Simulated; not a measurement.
# HPbNO4 (P1): notebook

One crystal, HPbNO4, is run at these levels: LDA, PBE+D3(BJ), PBE; tasks: relaxation of cell and atoms, molecular dynamics.

Program: an electronic-structure code. These are calculated values, not measurements. Logs are shortened: lines on timing, memory, paths and dates and some standing lists are left out, and cuts for length are marked.

## 1. The structure

The typed cell holds 7 atoms: a = 3.857 Å, b = 4.338 Å, c = 5.984 Å, α = 81.87°, β = 83.26°, γ = 87.68°.

The cell was built by a generator and needn't be a form met in nature.

## 2. Relaxation of cell and atoms, LDA

input.yaml reads:

```yaml
crystal:
  lattice:
    - [3.85707, 0.00178, -0.03658]
    - [0.17353, 4.33436, -0.01647]
    - [0.75803, 0.83873, 5.87662]
  atoms:
    - { symbol: H, position: [0.61511, 0.89559, 0.19844] }
    - { symbol: Pb, position: [0.64597, 0.44651, 0.91685] }
    - { symbol: "N", position: [0.71474, 0.2381, 0.50058] }
    - { symbol: O, position: [0.16958, 0.47007, 0.77768] }
    - { symbol: O, position: [0.62919, 0.97045, 0.49845] }
    - { symbol: O, position: [0.56424, 0.92583, 0.03849] }
    - { symbol: O, position: [0.78022, 0.4225, 0.31951] }
hamiltonian:
  xc: lda
  pseudopotentials: { kind: paw }
kpoints:
  mp_grid: { grid: [5, 5, 4] }
scf:
  occupations: { method: fermi_dirac, width: 0.05 }
output:
  forces: true
  stress: true
  eigenvalues: true
relax:
  f_tol: 0.01
  max_steps: 40
  cell: { stress_tol: 0.05 }
```

Potentials or basis: built-in PAW.

Launch:

```
$ dft run input.yaml --threads 8 --pin off --max-ram 20480MiB --backend cpu --events-out ev --progress --plain --runs-dir out
```

The program printed:

```text
Warning: RAYON_NUM_THREADS=8 ignored (pool sized by the plan → 8); use --threads N
Engine: dft, x86_64-unknown-linux-gnu
Pseudopotentials: kind: paw
Pseudopotential: H, paw, valence charge 1, recommended cutoff 420 eV (normal), H.paw
Pseudopotential: Pb, paw, valence charge 14, recommended cutoff 420 eV (normal), Pb.paw
Pseudopotential: N, paw, valence charge 5, recommended cutoff 420 eV (normal), N.paw
Pseudopotential: O, paw, valence charge 6, recommended cutoff 420 eV (normal), O.paw
Functional definition: SPW92
  exchange = slater_x
  correlation = pw_c
Crystal: 7 atoms, lattice volume = 98.411 Å³
Basis set: ecut = 420 eV, 1937 PW (Γ)
Bands: 29, of which v1, the nominal top of the filled ones, is band 22 counted from 1 (21 counted from 0)
Symmetry: 1 space group operations
Space group: P1 (ITA 1), of the structure as read, at distance tolerance 4.6e-5 Å
k-points: 51 of 100 (time reversal used)
Non-local potential: H, projectors of the file, l = 0: 2, l = 1: 1
Non-local potential: Pb, projectors of the file, l = 0: 2, l = 1: 2, l = 2: 2, l = 3: 2
Non-local potential: N, projectors of the file, l = 0: 2, l = 1: 2, l = 2: 1
Non-local potential: O, projectors of the file, l = 0: 2, l = 1: 2, l = 2: 1
PAW form: soft (Blöchl's): semilocal exchange-correlation on the pseudo side does not see the compensation charge
PAW frozen core: Pb, regenerated for the run's functional, and the local potential with it (the file was generated under x = pbe(κ = 0.804, μ = 0.2195149727645171), c = pbe(β = 0.06672455060314922))
PAW frozen core: N, regenerated for the run's functional, and the local potential with it (the file was generated under x = pbe(κ = 0.804, μ = 0.2195149727645171), c = pbe(β = 0.06672455060314922))
PAW frozen core: O, regenerated for the run's functional, and the local potential with it (the file was generated under x = pbe(κ = 0.804, μ = 0.2195149727645171), c = pbe(β = 0.06672455060314922))
PAW one-centre angular grid: H, 110 points (default); XC on 64 Gauss nodes
PAW one-centre angular grid: Pb, 590 points (default); XC on 64 Gauss nodes
PAW one-centre angular grid: N, 110 points (default); XC on 64 Gauss nodes
PAW one-centre angular grid: O, 110 points (default); XC on 64 Gauss nodes
Initial density: superposition of atomic densities (neutral atoms: chi_scale 0, normalization atom), corrected by the library's trained network
Initial wavefunctions: pseudopotential atomic-orbital guess
Functional: x = slater, c = lda
SCF iter   1: F=—  HF=-14206.129005 eV  |F-HF|=—  |Δ(HF+E_count)|=         —  Δρ=1.51e-2  dr2=2.07e-1  ethr=1.77e-3  ⟨swp⟩=6.1  Hψ=7481  notcnv=0  defer=3
preconditioner: auto → Resta (q_TF=auto, 2.386 Å⁻¹)  ε∞=3.5  [insulator: Δε(μ)=0.358 eV  Ē_g=15.831 eV  σ=0.050 eV  W_gap=0.90  n_scr=22 (ndim 8)  ℏωp=24.8 eV  f_vac=0.188  D(μ)=0.07/eV (n_scr^D=0)  ε∞_Penn≈3.5]
SCF iter   2: F=—  HF=-14206.097542 eV  |F-HF|=—  |Δ(HF+E_count)|=   3.15e-2  Δρ=1.16e-2  dr2=1.20e-1  ethr=4.70e-4  ⟨swp⟩=2.5  Hψ=3092  notcnv=0  defer=81
preconditioner: auto → none  [metal: Δε(μ)=0.152 eV  Ē_g=15.881 eV  σ=0.050 eV  W_gap=0.48  n_scr=22 (ndim 8)  ℏωp=24.8 eV  f_vac=0.184  D(μ)=0.29/eV (n_scr^D=0)]
SCF iter   3: F=—  HF=-14206.089802 eV  |F-HF|=—  |Δ(HF+E_count)|=   7.74e-3  Δρ=7.81e-3  dr2=7.70e-2  ethr=2.73e-4  ⟨swp⟩=2.5  Hψ=2103  notcnv=0  defer=81
SCF iter   4: F=—  HF=-14206.080070 eV  |F-HF|=—  |Δ(HF+E_count)|=   9.73e-3  Δρ=2.68e-3  dr2=8.36e-3  ethr=1.75e-4  ⟨swp⟩=2.0  Hψ=2115  notcnv=0  defer=81
SCF iter   5: F=—  HF=-14206.079079 eV  |F-HF|=—  |Δ(HF+E_count)|=   9.91e-4  Δρ=1.43e-3  dr2=1.96e-3  ethr=1.90e-5  ⟨swp⟩=2.2  Hψ=1829  notcnv=0  defer=81
SCF iter   6: F=—  HF=-14206.078760 eV  |F-HF|=—  |Δ(HF+E_count)|=   3.20e-4  Δρ=3.52e-4  dr2=6.61e-5  ethr=4.46e-6  ⟨swp⟩=2.1  Hψ=2344  notcnv=0  defer=81
SCF iter   7: F=—  HF=-14206.078757 eV  |F-HF|=—  |Δ(HF+E_count)|=   3.38e-6  Δρ=1.12e-4  dr2=1.01e-5  ethr=1.50e-7  ⟨swp⟩=2.4  Hψ=2248  notcnv=0  defer=81
SCF iter   8: F=—  HF=-14206.078756 eV  |F-HF|=—  |Δ(HF+E_count)|=   4.70e-7  Δρ=5.13e-5  dr2=1.69e-6  ethr=2.30e-8  ⟨swp⟩=2.0  Hψ=1876  notcnv=0  defer=81
[... 502 lines left out ...]
SCF iter   4: F=—  HF=-14206.364955 eV  |F-HF|=—  |Δ(HF+E_count)|=   2.51e-5  Δρ=1.38e-4  dr2=1.32e-5  ethr=3.85e-7  ⟨swp⟩=2.0  Hψ=1746  notcnv=0
SCF iter   5: F=—  HF=-14206.364954 eV  |F-HF|=—  |Δ(HF+E_count)|=   9.11e-7  Δρ=6.94e-5  dr2=3.78e-6  ethr=3.01e-8  ⟨swp⟩=2.1  Hψ=2046  notcnv=0
SCF iter   6: F=—  HF=-14206.364953 eV  |F-HF|=—  |Δ(HF+E_count)|=   6.03e-7  Δρ=1.86e-5  dr2=1.86e-7  ethr=8.59e-9  ⟨swp⟩=2.2  Hψ=1971  notcnv=0
SCF iter   7: F=—  HF=-14206.364953 eV  |F-HF|=—  |Δ(HF+E_count)|=   4.63e-8  Δρ=1.18e-5  dr2=9.23e-8  ethr=4.23e-10  ⟨swp⟩=2.1  Hψ=2171  notcnv=0
SCF iter   8: F=-14206.364953 eV  HF=-14206.364953 eV  |F-HF|=3.22e-9  |Δ(HF+E_count)|=  2.84e-10  Δρ=3.58e-6  dr2=9.67e-9  ethr=3.56e-11  ⟨swp⟩=4.9  Hψ=7355  notcnv=0
SCF 39 converged in 8 iterations: F = -14206.364953 eV  dr2 = 9.67e-9
relax step  39: F+E_penalty+E_count = -14206.36495333 eV  Δ(F+E_penalty+E_count) = -1.186e-3 eV  max|allowed force component| = 8.120e-3 eV/Å  Δτ_max = 0.0132 Å  P = -0.014 GPa  Ω = 80.748 Å³  energy of the carried Pulay correction = +1.088e-3 eV  (8 SCF iters, dr2 threshold 1.57e-8 eV, accepted)
iter 1 solved again at ethr=4.07e-8 eV; its pass at ethr=3.10e-3 eV (dr2=1.79e-5 eV) is discarded
SCF iter   1: F=—  HF=-14206.364062 eV  |F-HF|=—  |Δ(HF+E_count)|=         —  Δρ=4.65e-5  dr2=1.64e-7  ethr=4.07e-8  ⟨swp⟩=4.1  Hψ=11912  notcnv=0
preconditioner: auto → Resta (q_TF=auto, 2.466 Å⁻¹)  ε∞=3.7  [insulator: Δε(μ)=0.802 eV  Ē_g=16.735 eV  σ=0.050 eV  W_gap=1.00  n_scr=20 (ndim 8)  ℏωp=27.4 eV  f_vac=0.087  D(μ)=0.00/eV (n_scr^D=0)  ε∞_Penn≈3.7]
SCF iter   2: F=—  HF=-14206.364059 eV  |F-HF|=—  |Δ(HF+E_count)|=   2.59e-6  Δρ=2.34e-5  dr2=4.19e-8  ethr=3.74e-10  ⟨swp⟩=2.2  Hψ=2508  notcnv=0
SCF iter   3: F=—  HF=-14206.364059 eV  |F-HF|=—  |Δ(HF+E_count)|=   2.12e-7  Δρ=5.90e-6  dr2=1.79e-8  ethr=9.52e-11  ⟨swp⟩=2.0  Hψ=2466  notcnv=0
SCF iter   4: F=—  HF=-14206.364059 eV  |F-HF|=—  |Δ(HF+E_count)|=  3.64e-11  Δρ=1.54e-6  dr2=1.52e-9  ethr=4.07e-11  ⟨swp⟩=2.0  Hψ=2599  notcnv=0
SCF iter   5: F=—  HF=-14206.364059 eV  |F-HF|=—  |Δ(HF+E_count)|=  1.20e-10  Δρ=3.96e-7  dr2=1.21e-10  ethr=3.45e-12  ⟨swp⟩=2.2  Hψ=2048  notcnv=0
SCF iter   6: F=-14206.364059 eV  HF=-14206.364059 eV  |F-HF|=1.82e-11  |Δ(HF+E_count)|=  2.36e-11  Δρ=2.65e-7  dr2=6.40e-11  ethr=1.00e-12  ⟨swp⟩=6.2  Hψ=5895  notcnv=0
SCF 40 converged in 6 iterations: F = -14206.364059 eV  dr2 = 6.40e-11
relax step  40: F+E_penalty+E_count = -14206.36405913 eV  Δ(F+E_penalty+E_count) = +8.942e-4 eV  max|allowed force component| = 7.996e-3 eV/Å  Δτ_max = 0.0000 Å  P = -0.019 GPa  Ω = 80.748 Å³  stress off target by 4.55e-2 GPa  SCF on the basis re-selected at this cell (its energy is not comparable with the rows above)  (6 SCF iters)
basis re-selected at this cell: Δ(F+E_penalty+E_count) = +8.942e-4 eV, ΔP = -0.004 GPa vs the last step (what re-selecting the basis moved, of the pressure what is left beyond the Pulay correction that the steps carried, after the strain that the cell walked since its last selection, with what the two solves' SCF thresholds leave and, on support functions, any second-order correction that the steps lacked; it is no measure of the basis error at this ecutwfc). This SCF's stress stands 4.55e-2 GPa from its target on what of the cell is left free (relax.cell.stress_tol is 5.00e-2 GPa) and its largest allowed force component is 8.00e-3 eV/Å (relax.f_tol is 1.00e-2 eV/Å): within both
SCF converged after 6 iterations
Free energy (F): -14206.364059 eV
Harris-Foulkes:  -14206.364059 eV  (|F-HF|=1.82e-11)
Internal energy: -14206.364041 eV  (E = F + TS)
E sigma→0 (E₀):  -14206.364050 eV
Entropy (-TS):   -0.000018 eV (-0.003 meV/atom)
Fermi energy:    5.276382 eV
--- Per-component energies (eV) ---
  E_band       = -213.244172
  E_kinetic    = 1127.514420
  E_local      = -3081.117997  (includes V_loc(G=0)·N_el)
  E_nonlocal   = 608.639821
  E_hartree    = 1116.623249
  E_xc         = -568.182286
  E_vxc        = -582.557320  (∫ρ·V_xc dr)
  E_paw        = -10818.690216  (= ΣΔE_a)
  E_vpaw       = -518.978418  (= ΣTr[D̂ρ^β])
  E_aug_tail   = 0.008891  (compensation charges beyond the density's cutoff)
  E_ewald      = -2591.549941
  E_core_change = 0.390016  (= ΣΔE_core)
  E_smearing   = -0.000018  (= −TS)
  E_closure    = 0.000000  (closes the sum)
  Σ components = -14206.364059   (vs F -14206.364059, Δ=0.00e0)
--- Forces (eV/Å), atoms counted from 1 ---
  atom   1  H     -0.00064295    -0.00032462    -0.00258435
  atom   2  Pb     0.00655720     0.00122407    -0.00191633
  atom   3  N     -0.00433618    -0.00434196    -0.00595043
  atom   4  O     -0.00799581    -0.00232175     0.00313430
  atom   5  O      0.00384691     0.00695543     0.00111752
  atom   6  O      0.00295385     0.00159098     0.00216947
  atom   7  O     -0.00038403    -0.00277467     0.00401944
  max |Σ_I F_I| component: 1.04e-5 eV/Å
--- Stress (GPa, compression-positive) ---
       -0.032461       0.012164      -0.012913
        0.012164      -0.028566       0.002695
       -0.012913       0.002695       0.005282
  P = ⅓ Tr σ = -0.0186 GPa (-0.186 kbar)
--- Band table (eV; the first three rows and the last of 51) ---
  k-point 0: bands = ["-20.0918", "-15.5245", "-13.6043", "-13.2124", "-10.8523", "-10.7331", "-10.5910", "-10.4679", "-9.1115", "-5.2927", "-3.0259", "-2.5058", "-1.8886", "-0.5716", "0.8555", "1.1417", "2.2215", "2.4811", "3.0892", "3.6243", "3.9888", "4.5696", "6.3537", "7.5572", "10.8772", "12.5999", "13.3046", "14.9126", "15.9275"]
  k-point 1: bands = ["-20.0870", "-15.5319", "-13.6123", "-13.2105", "-10.8527", "-10.7302", "-10.6145", "-10.4690", "-9.1024", "-5.2807", "-3.0005", "-2.3684", "-1.9141", "-0.7171", "1.1135", "1.3012", "1.9962", "2.3914", "3.0381", "3.5989", "3.8965", "4.6963", "5.9783", "7.6358", "11.0612", "12.6769", "13.3940", "15.0866", "15.9130"]
  k-point 2: bands = ["-20.0822", "-15.5394", "-13.6201", "-13.2086", "-10.8530", "-10.7226", "-10.6434", "-10.4698", "-9.0932", "-5.2659", "-2.9784", "-2.2376", "-1.9322", "-0.8062", "1.2806", "1.5203", "1.8262", "2.2608", "2.9852", "3.6221", "3.7381", "4.8248", "5.6272", "7.6875", "11.2374", "12.7393", "13.5253", "15.3325", "15.9174"]
  k-point 50: bands = ["-20.0209", "-15.5965", "-13.5213", "-12.6942", "-10.7795", "-10.7075", "-10.5946", "-10.3393", "-9.3963", "-5.4348", "-3.5592", "-2.8693", "-2.3363", "-1.5988", "0.1790", "1.7623", "2.2022", "2.6678", "3.2305", "3.6588", "4.0191", "4.5358", "7.0720", "7.9749", "11.7298", "13.1111", "13.4550", "14.9235", "16.0010"]
--- Relaxed structure (35 steps of the walk, 33 accepted, 5 SCFs on fresh bases) ---
  F+E_penalty+E_count = -14206.36405913 eV   max|allowed force component| = 7.996e-3 eV/Å   (the final SCF, on the basis selected at the relaxed cell)
  cell:  # Å, volume = 80.7479 Å³
    - [3.7221589661694994, 0.25116741893176403, 0.0314130535623138]
    - [0.44802018997185583, 3.9958772279071413, 0.030590740079771986]
    - [0.8855927777951462, 0.8784412232635973, 5.483449196180035]
  atoms:
    - { symbol: H, position: [0.5689016156853206, 0.8961358255958978, 0.22584605643555403] }
    - { symbol: Pb, position: [0.6509697897315866, 0.4460906376543095, 0.8999129379885054] }
    - { symbol: N, position: [0.7576729299105883, 0.20208911626082515, 0.501459004667198] }
    - { symbol: O, position: [0.16362221396652402, 0.5594595722005293, 0.7595683767217901] }
    - { symbol: O, position: [0.6247297669859324, 0.9451243846529896, 0.5035046184378268] }
    - { symbol: O, position: [0.505014178526919, 0.937838888522956, 0.05513870165369217] }
    - { symbol: O, position: [0.8481395051931311, 0.38231157511249336, 0.3045703040954347] }
```

Run time: 96 s. Hardware: 8 threads of Intel Xeon Platinum 8259CL at 2.50GHz (Skylake/Cascade Lake), shared host; peak memory 0.62 GiB.

What came out:

* Free energy: -14206.3641 eV
* Relaxed volume: 11.54 Å³/atom
* Relaxed cell: a = 3.731 Å, b = 4.021 Å, c = 5.624 Å, α = 79.62°, β = 79.87°, γ = 79.74°
* Space group after relaxing (to 0.05 Å): P1 (No. 1)
* Energy gained by relaxing: 40.8 meV/atom
* Ionic steps: 38
* Pressure after relaxing: 0.0 GPa
* Largest force after relaxing: 0.009 eV/Å
* Band gap on the k mesh: 0.80 eV, direct

Forces on the atoms (eV/Å):
```
H   -0.001  0.000 -0.003
Pb   0.007  0.001 -0.002
N   -0.004 -0.004 -0.006
O   -0.008 -0.002  0.003
O    0.004  0.007  0.001
O    0.003  0.002  0.002
O    0.000 -0.003  0.004
```

The path:
```
step  energy change (eV)  largest force (eV/Å)  volume (Å³)
   1              0.0000                1.0208        98.41
   2             -0.2452                0.4146        87.99
   3             -0.2710                0.3607        87.85
   4             -0.2844                0.4800        87.00
   5             -0.2905                0.3186        86.30
   6             -0.2990                0.1836        85.34
   7             -0.2997                0.0825        85.68
   8             -0.3001                0.0657        85.69
   9             -0.3012                0.0410        85.55
  10             -0.3016                0.0316        85.50
  11             -0.3036                0.0130        85.22
  12             -0.3050                0.0179        85.01
  13             -0.3064                0.0279        84.78
  14             -0.3067                0.0122        84.74
  15             -0.2703                0.0142        84.74
  16             -0.2764                0.0339        84.15
  17             -0.2900                0.0530        82.45
  18             -0.2923                0.0741        82.32
  19             -0.2928                0.0527        82.29
  20             -0.2946                0.0798        82.05
  21             -0.2945                0.0461        82.08
  22             -0.2946                0.0209        82.10
  23             -0.2952                0.0211        82.01
  24             -0.2956                0.0174        81.95
  25             -0.2957                0.0079        81.94
  26             -0.2824                0.0068        81.94
  27             -0.2893                0.1965        81.03
  28             -0.2886                0.0342        81.21
  29             -0.2884                0.0146        81.28
  30             -0.2890                0.0162        81.18
  31             -0.2892                0.0098        81.17
  32             -0.2845                0.0100        81.17
  33             -0.2867                0.0474        80.92
  34             -0.2868                0.0287        80.90
  35             -0.2870                0.0083        80.89
  36             -0.2850                0.0084        80.89
  37             -0.2862                0.0090        80.75
  38             -0.2853                0.0089        80.75
```

Final structure:
```yaml
crystal:
  lattice:
    - [3.72216, 0.25117, 0.03141]
    - [0.44802, 3.99588, 0.03059]
    - [0.88559, 0.87844, 5.48345]
  atoms:
    - { symbol: H, position: [0.56890, 0.89614, 0.22585] }
    - { symbol: Pb, position: [0.65097, 0.44609, 0.89991] }
    - { symbol: N, position: [0.75767, 0.20209, 0.50146] }
    - { symbol: O, position: [0.16362, 0.55946, 0.75957] }
    - { symbol: O, position: [0.62473, 0.94512, 0.50350] }
    - { symbol: O, position: [0.50501, 0.93784, 0.05514] }
    - { symbol: O, position: [0.84814, 0.38231, 0.30457] }
```

Caveat: the volume moved by over 15 %; odd divisions of the mesh miss points on the zone boundary, where band edges often lie, so the gap on the mesh can be too wide; the plane-wave basis is chosen anew once the cell has moved, so the energies of steps on either side of that aren't comparable; the pressure holds a Pulay correction of +1.0 GPa for the finite cutoff; spin-orbit coupling is left out, which as a rule narrows the gap of such compounds by several tenths of an eV; the PAW data sets come from PBE, with cores solved anew for the run's functional, which leaves a small shift of forces and pressure. Expect the measured gap to be larger: semilocal functionals such as LDA lack the derivative discontinuity.

## 3. Relaxation of cell and atoms, PBE+D3(BJ)

input.yaml: that of step 2 with these lines changed.

```diff
@@ -14,4 +14,5 @@
 hamiltonian:
-  xc: lda
+  xc: pbe
   pseudopotentials: { kind: paw }
+  dispersion: d3bj
 kpoints:
```

Potentials or basis: built-in PAW.

Launch:

```
$ dft run input.yaml --threads 8 --pin off --max-ram 20480MiB --backend cpu --events-out ev --progress --plain --runs-dir out
```

It took 30 s on 8 threads of Intel Xeon 6975P-C (Granite Rapids), shared host; peak memory 0.59 GiB.

It converged, with:

- Free energy: -14570.4137 eV
- Relaxed volume: 12.91 Å³/atom
- Relaxed cell: a = 3.738 Å, b = 4.238 Å, c = 5.911 Å, α = 79.78°, β = 79.92°, γ = 83.12°
- Space group after relaxing (to 0.05 Å): P1 (No. 1)
- Energy gained by relaxing: 5.7 meV/atom
- Ionic steps: 24
- Pressure after relaxing: 0.0 GPa
- Largest force after relaxing: 0.009 eV/Å
- Band gap on the k mesh: 0.30 eV, direct

Forces in eV/Å, atoms in the order of the input:
```
H    0.000  0.000 -0.001
Pb   0.003 -0.001 -0.004
N   -0.002 -0.006 -0.007
O   -0.003  0.000  0.001
O    0.003  0.008  0.002
O    0.000  0.000  0.001
O   -0.002 -0.001  0.007
```

Step by step:
```tsv
step	energy change (eV)	largest force (eV/Å)	volume (Å³)
1	0.0000	0.0705	98.41
2	-0.0257	0.1183	95.02
3	-0.0316	0.2249	94.04
4	-0.0414	0.1635	93.31
5	-0.0441	0.1368	93.26
6	-0.0464	0.1207	92.96
7	-0.0469	0.0527	92.96
8	-0.0490	0.0427	92.62
9	-0.0495	0.0247	92.52
10	-0.0499	0.0235	92.44
11	-0.0499	0.0082	92.44
12	-0.0359	0.0110	92.44
13	-0.0405	0.0515	91.71
14	-0.0436	0.0555	91.14
15	-0.0440	0.0321	91.06
16	-0.0445	0.0281	90.98
17	-0.0446	0.0203	90.95
18	-0.0447	0.0101	90.93
19	-0.0393	0.0102	90.93
20	-0.0417	0.0238	90.43
21	-0.0416	0.0066	90.48
22	-0.0397	0.0065	90.48
23	-0.0402	0.0095	90.36
24	-0.0397	0.0094	90.36
```

Final structure:
```
CELL_PARAMETERS angstrom
3.73483 0.15118 0.05775
0.33613 4.22470 0.04344
0.90914 0.92071 5.76729
ATOMIC_POSITIONS crystal
H 0.57376 0.89490 0.21442
Pb 0.63803 0.45089 0.92099
N 0.75731 0.21343 0.49485
O 0.17204 0.51648 0.76259
O 0.63249 0.95839 0.49729
O 0.51138 0.93367 0.05473
O 0.83404 0.40129 0.30512
```

Levels at points of the mesh, in eV from the valence-band top:
| k point | band 19 | band 20 | band 21 | band 22 | band 23 | band 24 | band 25 | band 26 |
| --- | --- | --- | --- | --- | --- | --- | --- | --- |
| (0.00, 0.00, 0.00) | -1.70 | -1.25 | -1.00 | -0.46 | 1.11 | 2.80 | 5.39 | 7.64 |
| (0.00, 0.00, -0.50) | -1.80 | -1.28 | -1.08 | 0.00 | 0.30 | 2.87 | 5.72 | 8.10 |

Caveat: odd divisions of the mesh miss points on the zone boundary, where band edges often lie, so the gap on the mesh can be too wide; the plane-wave basis is chosen anew once the cell has moved, so the energies of steps on either side of that aren't comparable; the pressure holds a Pulay correction of +0.7 GPa for the finite cutoff; spin-orbit coupling is left out, which as a rule narrows the gap of such compounds by several tenths of an eV.

(Continued in part 2 of 2.)
